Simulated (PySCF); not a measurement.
# [Ce(Cp)3]+: forces at shaken geometries

Aim: move all atoms of relaxed [Ce(Cp)3]+ at random and read energies and forces. The species was built from a template and needn't be a known compound.

Program: PySCF 2.14.0. Level of theory: PBE0, Ce lcecp-2-SVP with ECP46, C def2-SVP, H def2-SVP; scalar-relativistic core potentials, no spin–orbit coupling. These are calculated values, not measurements.

3 further runs of the same task are left out: 2 for a known fault of the program, 1 that didn't finish. Runs told in other sessions of the task aren't counted.

## (1) Starting geometry

31 atoms, charge 1, spin multiplicity 1.

Bond lengths: Ce1–C2 2.736 Å, Ce1–C3 2.698 Å, Ce1–C4 2.686 Å, Ce1–C5 2.686 Å, Ce1–C6 2.698 Å, Ce1–C12 2.736 Å, Ce1–C13 2.698 Å, Ce1–C14 2.686 Å, Ce1–C15 2.686 Å, Ce1–C16 2.698 Å, Ce1–C22 2.736 Å, Ce1–C23 2.698 Å, Ce1–C24 2.686 Å, Ce1–C25 2.686 Å, Ce1–C26 2.698 Å, C2–C3 1.413 Å, C2–C6 1.413 Å, C2–H7 1.089 Å and more. Angles: C2–Ce1–C3 30.1°, C2–Ce1–C4 50.1°, C2–Ce1–C5 50.1°, C2–Ce1–C6 30.1°, C2–Ce1–C12 120.0°, C2–Ce1–C13 131.7°, C2–Ce1–C14 160.9°, C2–Ce1–C15 160.9°, C2–Ce1–C16 131.7°, C2–Ce1–C22 120.0°, C2–Ce1–C23 101.5°, C2–Ce1–C24 72.3°, C2–Ce1–C25 72.3°, C2–Ce1–C26 101.5°, C3–Ce1–C4 30.7°, C3–Ce1–C5 50.4°, C3–Ce1–C6 50.2°, C3–Ce1–C12 101.5° and more.

Geometry (Å):

```xyz
31
charge 1, multiplicity 1
Ce    0.0000    0.0000    0.0000
C     2.4511   -1.2161    0.0000
C     2.4127   -0.3869   -1.1435
C     2.4038    0.9689   -0.7049
C     2.4038    0.9689    0.7049
C     2.4127   -0.3869    1.1435
H     2.5061   -2.3034    0.0000
H     2.4607   -0.7223   -2.1815
H     2.4395    1.8454   -1.3521
H     2.4395    1.8454    1.3521
H     2.4607   -0.7223    2.1815
C    -0.1723    2.7308    0.0000
C    -0.8713    2.2830   -1.1435
C    -2.0410    1.5973   -0.7049
C    -2.0410    1.5973    0.7049
C    -0.8713    2.2830    1.1435
H     0.7418    3.3220    0.0000
H    -0.6048    2.4922   -2.1815
H    -2.8179    1.1899   -1.3521
H    -2.8179    1.1899    1.3521
H    -0.6048    2.4922    2.1815
C    -2.2788   -1.5146    0.0000
C    -1.5415   -1.8960   -1.1435
C    -0.3628   -2.5662   -0.7049
C    -0.3628   -2.5662    0.7049
C    -1.5415   -1.8960    1.1435
H    -3.2478   -1.0186    0.0000
H    -1.8559   -1.7699   -2.1815
H     0.3785   -3.0354   -1.3521
H     0.3785   -3.0354    1.3521
H    -1.8559   -1.7699    2.1815
```

Formal oxidation states: Ce +4. Ligands: Cp is cyclopentadienyl. The 4f shell is empty and lies in the core potential. An earlier session relaxed this geometry at PBE0, Ce lcecp-2-SVP with ECP46, C def2-SVP, H def2-SVP (singlet, point group C3h).

Its energy there is -617.943695 Eh.

## (2) Atoms moved at random, σ = 0.15 Å

The input, run.py (the lines that set the calculation):

```python
mol = gto.M(atom='''
Ce     0.13416    -0.16876    -0.11564
C      2.22962    -1.17305     0.04366
C      2.20550    -0.46425    -1.36302
C      2.48497     0.91712    -0.82806
C      2.53032     0.98136     0.65241
C      2.34903    -0.55836     1.08654
H      2.37354    -2.32490    -0.00534
H      2.20997    -0.69496    -2.18159
H      2.23213     1.65842    -1.17752
H      2.68372     2.00237     1.26896
H      2.51324    -0.93557     2.23616
C     -0.31141     2.90548     0.20093
C     -0.57380     2.17071    -1.01158
C     -2.19177     1.66011    -0.59804
C     -1.85384     1.46851     0.52344
C     -0.81585     2.38859     1.31967
H      0.55529     3.06431    -0.24228
H     -0.73030     2.77815    -2.24763
H     -2.59271     1.55053    -1.39713
H     -2.69835     1.18583     1.62403
H     -0.50242     2.36404     2.09682
C     -2.18125    -1.34338     0.02061
C     -1.54763    -1.87016    -1.27545
C     -0.42196    -2.54849    -0.39186
C     -0.45514    -2.49895     0.81195
C     -1.35689    -1.87872     0.89759
H     -3.23096    -0.96353    -0.04812
H     -2.12497    -1.82224    -1.97132
H      0.38570    -3.21657    -1.40718
H      0.63082    -3.06245     1.32666
H     -1.92876    -1.57119     2.15235''',
    basis={'Ce': 'lcecp-2-SVP', 'C': 'def2-SVP', 'H': 'def2-SVP'},
    ecp={'Ce': 'lcecp-2-SVP'},
    charge=1, spin=0)
mf = dft.RKS(mol, xc='PBE0')
mf.grids.atom_grid = (50, 194)  # f atoms: unpruned, at least (60, 302)
mf = mf.density_fit()  # fitting sets: Ce AutoAux, C def2-universal-JKFIT, H def2-universal-JKFIT
mf.conv_tol = 1e-08; mf.max_cycle = 55
mf.kernel(dm0)  # dm0: the density of the relaxed state
```

On the command line:

```sh
$ OMP_NUM_THREADS=8 python run.py
```

Standard output:

```text
init E= -615.719679657289
cycle= 1 E= -616.141570495584  delta_E= -0.422  |g|= 1.45  |ddm|= 6.83
cycle= 2 E= -614.515327858034  delta_E= 1.63  |g|= 2.72  |ddm|= 7.89
cycle= 3 E= -616.714225290246  delta_E= -2.2  |g|= 0.317  |ddm|= 5.16
cycle= 4 E= -616.734715630102  delta_E= -0.0205  |g|= 0.184  |ddm|= 0.858
cycle= 5 E= -616.743316502872  delta_E= -0.0086  |g|= 0.0568  |ddm|= 0.345
cycle= 6 E= -616.744024668814  delta_E= -0.000708  |g|= 0.0226  |ddm|= 0.121
cycle= 7 E= -616.744157836592  delta_E= -0.000133  |g|= 0.00758  |ddm|= 0.0641
cycle= 8 E= -616.744172695663  delta_E= -1.49e-05  |g|= 0.00259  |ddm|= 0.0216
cycle= 9 E= -616.744174856059  delta_E= -2.16e-06  |g|= 0.00105  |ddm|= 0.00723
cycle= 10 E= -616.744175232524  delta_E= -3.76e-07  |g|= 0.000379  |ddm|= 0.00343
cycle= 11 E= -616.744175292366  delta_E= -5.98e-08  |g|= 0.000188  |ddm|= 0.00141
cycle= 12 E= -616.744175305409  delta_E= -1.3e-08  |g|= 7.56e-05  |ddm|= 0.00064
cycle= 13 E= -616.74417530712  delta_E= -1.71e-09  |g|= 3.99e-05  |ddm|= 0.00021
Extra cycle  E= -616.744175306492  delta_E= 6.28e-10  |g|= 6.96e-05  |ddm|= 0.0002
converged SCF energy = -616.744175306492
```

Run time: 83 s. Hardware: 8 threads of Arm Neoverse V1, shared host.

It gives: E = -616.744175 Eh (+32.641 eV from the relaxed state), frontier levels not given, since the 4f levels lie in the core, Mulliken charge on Ce1 +1.07 e, largest force component 28.560 eV/Å. The large-core potential holds the 4f shell empty.

| atom | Fx | Fy | Fz (eV/Å) |
| --- | --- | --- | --- |
| Ce1 | -3.552 | 4.928 | 0.126 |
| C2 | 2.434 | -11.150 | -13.697 |
| C3 | 1.501 | 7.745 | 23.204 |
| C4 | 2.935 | -15.619 | 9.499 |
| C5 | -0.322 | -1.649 | -1.279 |
| C6 | 3.231 | 9.956 | 11.672 |
| H7 | -0.619 | 1.780 | 0.133 |
| H8 | 0.092 | -5.738 | -17.182 |
| H9 | -3.745 | 14.942 | -8.166 |
| H10 | -0.587 | -2.721 | -1.296 |
| H11 | -0.660 | 0.845 | -3.117 |
| C12 | 0.602 | -1.914 | -1.893 |
| C13 | -6.160 | 1.973 | -4.456 |
| C14 | 7.511 | 2.817 | -3.406 |
| C15 | -2.690 | -1.092 | 21.128 |
| C16 | -8.160 | -2.044 | -20.843 |
| H17 | 6.208 | 3.826 | 0.151 |
| H18 | 1.260 | -1.741 | 4.012 |
| H19 | -6.537 | -2.040 | -9.749 |
| H20 | 1.831 | -0.102 | -3.490 |
| H21 | 6.471 | -0.451 | 18.621 |
| C22 | -2.610 | -0.572 | -8.016 |
| C23 | 7.449 | -0.255 | 16.906 |
| C24 | 3.509 | -4.884 | -26.592 |
| C25 | 28.075 | -18.677 | 8.782 |
| C26 | -28.560 | 18.908 | 17.576 |
| H27 | 1.121 | 0.038 | 1.113 |
| H28 | -6.040 | -0.037 | -10.242 |
| H29 | -1.888 | 1.727 | 3.811 |
| H30 | -3.991 | 1.890 | -0.401 |
| H31 | 1.890 | -0.690 | -2.907 |

## (3) Atoms moved at random, σ = 0.1 Å

The input, run.py (the lines that set the calculation):

```python
mol = gto.M(atom='''
Ce     0.08210     0.11733    -0.12057
C      2.46391    -1.15128     0.09622
C      2.44521    -0.35120    -1.20108
C      2.25122     0.78468    -0.89684
C      2.51966     0.98705     0.84996
C      2.41013    -0.29023     0.98061
H      2.39856    -2.29531     0.04172
H      2.45980    -0.79993    -2.17375
H      2.46256     1.74376    -1.36978
H      2.21211     1.79460     1.47288
H      2.51861    -0.67571     2.15613
C     -0.02964     2.67192     0.08440
C     -0.95942     2.24320    -0.95112
C     -2.17396     1.80702    -0.67488
C     -2.06281     1.41994     0.74950
C     -0.86815     2.10476     1.17596
H      0.77269     3.26045    -0.01797
H     -0.47132     2.46005    -2.18904
H     -2.80257     1.21236    -1.38802
H     -2.82732     1.25725     1.23078
H     -0.65995     2.55449     2.13346
C     -2.33994    -1.42311     0.02437
C     -1.49051    -1.82360    -1.18899
C     -0.14770    -2.47266    -0.51277
C     -0.38389    -2.52112     0.51621
C     -1.52835    -1.91438     1.07303
H     -3.47895    -0.97298     0.02996
H     -1.70965    -1.85397    -2.16937
H      0.37189    -2.84562    -1.38969
H      0.33534    -3.27755     1.31786
H     -1.76964    -1.75022     2.31083''',
    basis={'Ce': 'lcecp-2-SVP', 'C': 'def2-SVP', 'H': 'def2-SVP'},
    ecp={'Ce': 'lcecp-2-SVP'},
    charge=1, spin=0)
mf = dft.RKS(mol, xc='PBE0')
mf.grids.atom_grid = (50, 194)  # f atoms: unpruned, at least (60, 302)
mf = mf.density_fit()  # fitting sets: Ce AutoAux, C def2-universal-JKFIT, H def2-universal-JKFIT
mf.conv_tol = 1e-08; mf.max_cycle = 55
mf.kernel(dm0)  # dm0: the density of the relaxed state
```

On the command line:

```sh
$ OMP_NUM_THREADS=8 python run.py
```

Standard output:

```text
init E= -616.892643139276
cycle= 1 E= -617.151924817914  delta_E= -0.259  |g|= 0.716  |ddm|= 4.72
cycle= 2 E= -617.026131527246  delta_E= 0.126  |g|= 1.01  |ddm|=  4.5
cycle= 3 E= -617.296026364478  delta_E= -0.27  |g|= 0.144  |ddm|= 2.68
cycle= 4 E= -617.300490544548  delta_E= -0.00446  |g|= 0.0673  |ddm|= 0.45
cycle= 5 E= -617.301750427868  delta_E= -0.00126  |g|= 0.0172  |ddm|= 0.173
cycle= 6 E= -617.301817134655  delta_E= -6.67e-05  |g|= 0.00739  |ddm|= 0.0372
cycle= 7 E= -617.301831149705  delta_E= -1.4e-05  |g|= 0.00264  |ddm|= 0.019
cycle= 8 E= -617.301832958656  delta_E= -1.81e-06  |g|= 0.000814  |ddm|= 0.00678
cycle= 9 E= -617.30183314786  delta_E= -1.89e-07  |g|= 0.000318  |ddm|= 0.00196
cycle= 10 E= -617.301833182163  delta_E= -3.43e-08  |g|= 8.79e-05  |ddm|= 0.000886
cycle= 11 E= -617.301833185783  delta_E= -3.62e-09  |g|= 4.73e-05  |ddm|= 0.000338
Extra cycle  E= -617.301833184409  delta_E= 1.37e-09  |g|= 9.14e-05  |ddm|= 0.000286
converged SCF energy = -617.301833184409
```

Wall time 84 s (8 threads of Arm Neoverse V1, shared host).

It gives: E = -617.301833 Eh (+17.466 eV from the relaxed state), frontier levels not given, since the 4f levels lie in the core, Mulliken charge on Ce1 +0.89 e, largest force component 41.871 eV/Å. The large-core potential holds the 4f shell empty.

```csv
atom,Fx,Fy,Fz (eV/Å)
Ce1,-1.642,-1.879,0.995
C2,-0.471,-8.397,-11.518
C3,1.835,-15.229,-1.168
C4,0.874,18.257,5.797
C5,-1.974,3.618,-6.724
C6,1.402,-0.668,16.169
H7,0.487,1.911,0.669
H8,0.251,-0.367,-0.741
H9,-0.465,-0.142,-0.857
H10,0.215,0.833,0.513
H11,-0.630,0.647,-2.709
C12,-8.761,-5.098,0.730
C13,7.542,4.943,-7.588
C14,-2.201,-5.076,2.110
C15,8.711,5.429,-6.793
C16,1.306,2.151,0.253
H17,3.352,2.315,0.017
H18,-1.975,-0.730,3.555
H19,0.115,1.104,0.409
H20,-8.156,-2.545,6.136
H21,-0.048,-0.800,1.200
C22,0.117,-1.361,-2.996
C23,1.027,1.732,7.221
C24,2.788,2.639,-41.871
C25,-3.330,-5.843,41.525
C26,-2.723,2.544,4.457
H27,3.323,-1.193,0.045
H28,-0.963,0.027,-3.996
H29,1.079,-0.608,0.830
H30,-1.868,2.547,-1.829
H31,0.784,-0.762,-3.838
```

## (4) Atoms moved at random, σ = 0.15 Å

The input, run.py (the lines that set the calculation):

```python
mol = gto.M(atom='''
Ce    -0.08591    -0.16419     0.10463
C      2.37326    -1.15678     0.16925
C      2.34750    -0.40674    -1.09579
C      2.31444     0.84239    -0.73024
C      2.28352     0.70874     0.54036
C      2.50385    -0.35430     1.16163
H      2.56645    -2.15233    -0.25483
H      2.31024    -0.82841    -1.99075
H      2.62884     1.94513    -1.38407
H      2.54894     1.89819     1.44272
H      2.55355    -0.80453     1.99048
C     -0.26772     2.91973     0.15793
C     -0.84862     2.08824    -0.82514
C     -2.03948     1.69411    -0.72054
C     -1.93717     1.46331     0.73126
C     -0.75640     2.43744     1.14771
H      0.75030     3.11251    -0.07886
H     -0.71323     2.73883    -2.08197
H     -2.96280     1.20641    -1.40194
H     -2.72765     1.35978     1.26718
H     -0.51066     2.49758     2.13232
C     -2.38464    -1.41119     0.01404
C     -1.32830    -1.76927    -1.19118
C     -0.53753    -2.55046    -0.57660
C     -0.38568    -2.69694     0.71996
C     -1.66654    -1.77406     1.18364
H     -3.25787    -1.10060    -0.04220
H     -1.75376    -1.59808    -2.47659
H      0.46054    -3.18903    -1.55353
H      0.48447    -3.12681     1.43285
H     -1.96192    -1.82868     2.20824''',
    basis={'Ce': 'lcecp-2-SVP', 'C': 'def2-SVP', 'H': 'def2-SVP'},
    ecp={'Ce': 'lcecp-2-SVP'},
    charge=1, spin=0)
mf = dft.RKS(mol, xc='PBE0')
mf.grids.atom_grid = (50, 194)  # f atoms: unpruned, at least (60, 302)
mf = mf.density_fit()  # fitting sets: Ce AutoAux, C def2-universal-JKFIT, H def2-universal-JKFIT
mf.conv_tol = 1e-08; mf.max_cycle = 55
mf.kernel(dm0)  # dm0: the density of the relaxed state
```

On the command line:

```sh
$ OMP_NUM_THREADS=8 python run.py
```

Standard output:

```text
init E= -616.328055360509
cycle= 1 E= -616.810965819987  delta_E= -0.483  |g|= 1.17  |ddm|= 4.95
cycle= 2 E= -615.998131665728  delta_E= 0.813  |g|= 2.07  |ddm|= 6.28
cycle= 3 E= -617.180812195218  delta_E= -1.18  |g|= 0.26  |ddm|= 3.86
cycle= 4 E= -617.193973468336  delta_E= -0.0132  |g|= 0.135  |ddm|= 0.715
cycle= 5 E= -617.198710697169  delta_E= -0.00474  |g|= 0.0371  |ddm|= 0.324
cycle= 6 E= -617.199047069422  delta_E= -0.000336  |g|= 0.0149  |ddm|= 0.109
cycle= 7 E= -617.19910733341  delta_E= -6.03e-05  |g|= 0.00279  |ddm|= 0.0302
cycle= 8 E= -617.199110170892  delta_E= -2.84e-06  |g|= 0.00148  |ddm|= 0.00976
cycle= 9 E= -617.199111135337  delta_E= -9.64e-07  |g|= 0.000556  |ddm|= 0.00524
cycle= 10 E= -617.199111287906  delta_E= -1.53e-07  |g|= 0.000279  |ddm|= 0.0022
cycle= 11 E= -617.199111322267  delta_E= -3.44e-08  |g|= 0.000119  |ddm|= 0.00108
cycle= 12 E= -617.199111328674  delta_E= -6.41e-09  |g|= 4.83e-05  |ddm|= 0.000431
Extra cycle  E= -617.199111327991  delta_E= 6.83e-10  |g|= 8.45e-05  |ddm|= 0.000273
converged SCF energy = -617.199111327991
```

It took 84 s on 8 threads of Arm Neoverse V1, shared host.

It gives: E = -617.199111 Eh (+20.261 eV from the relaxed state), frontier levels not given, since the 4f levels lie in the core, Mulliken charge on Ce1 +1.02 e, largest force component 17.577 eV/Å. The large-core potential holds the 4f shell empty.

```csv
atom,Fx,Fy,Fz (eV/Å)
Ce1,1.945,3.034,1.113
C2,0.547,-7.289,-10.637
C3,-0.734,-4.079,2.389
C4,1.448,9.031,-7.534
C5,0.665,17.577,9.789
C6,-0.039,-3.421,1.046
H7,-0.058,-0.891,2.053
H8,0.152,-2.104,-4.484
H9,-1.564,-3.706,2.059
H10,-1.160,-3.079,-2.807
H11,0.749,-2.098,8.030
C12,6.290,1.326,-9.768
C13,6.934,8.190,-13.345
C14,-8.939,-6.409,3.557
C15,4.748,3.175,-2.950
C16,-8.673,-6.903,9.282
H17,1.002,1.760,0.387
H18,0.368,-2.480,3.086
H19,3.055,1.678,1.600
H20,-5.525,-1.205,4.406
H21,0.836,0.513,3.380
C22,12.028,-4.819,-0.023
C23,-11.307,5.532,-4.728
C24,10.241,-8.076,-5.184
C25,-1.509,1.914,5.848
C26,1.214,-3.181,-2.386
H27,-8.750,3.689,-0.700
H28,1.790,-0.839,4.458
H29,-2.760,1.822,3.135
H30,-2.395,0.874,-1.967
H31,-0.599,0.463,0.894
```

## (5) Results

| σ (Å) | energy rise (eV) | harmonic estimate −½ F·u (eV) | largest force component (eV/Å) |
| --- | --- | --- | --- |
| 0.15 | 32.641 | 30.873 | 28.56 |
| 0.1 | 17.466 | 17.992 | 41.87 |
| 0.15 | 20.261 | 18.118 | 17.58 |

Every displacement raises the energy. For a harmonic well the rise equals −½ F·u; the two differ by at most 11 % here (a move with σ = 0.15 Å), from anharmonicity, the grid and the small forces left at the relaxed point. The largest moves cost over 1 eV, far outside the harmonic range, so agreement there can come from errors that cancel between squeezed and stretched bonds. The bases are small and lack diffuse functions. Spin–orbit coupling is left out. The core potential fixes the 4f count, so no charge can pass from the ligands into that shell.
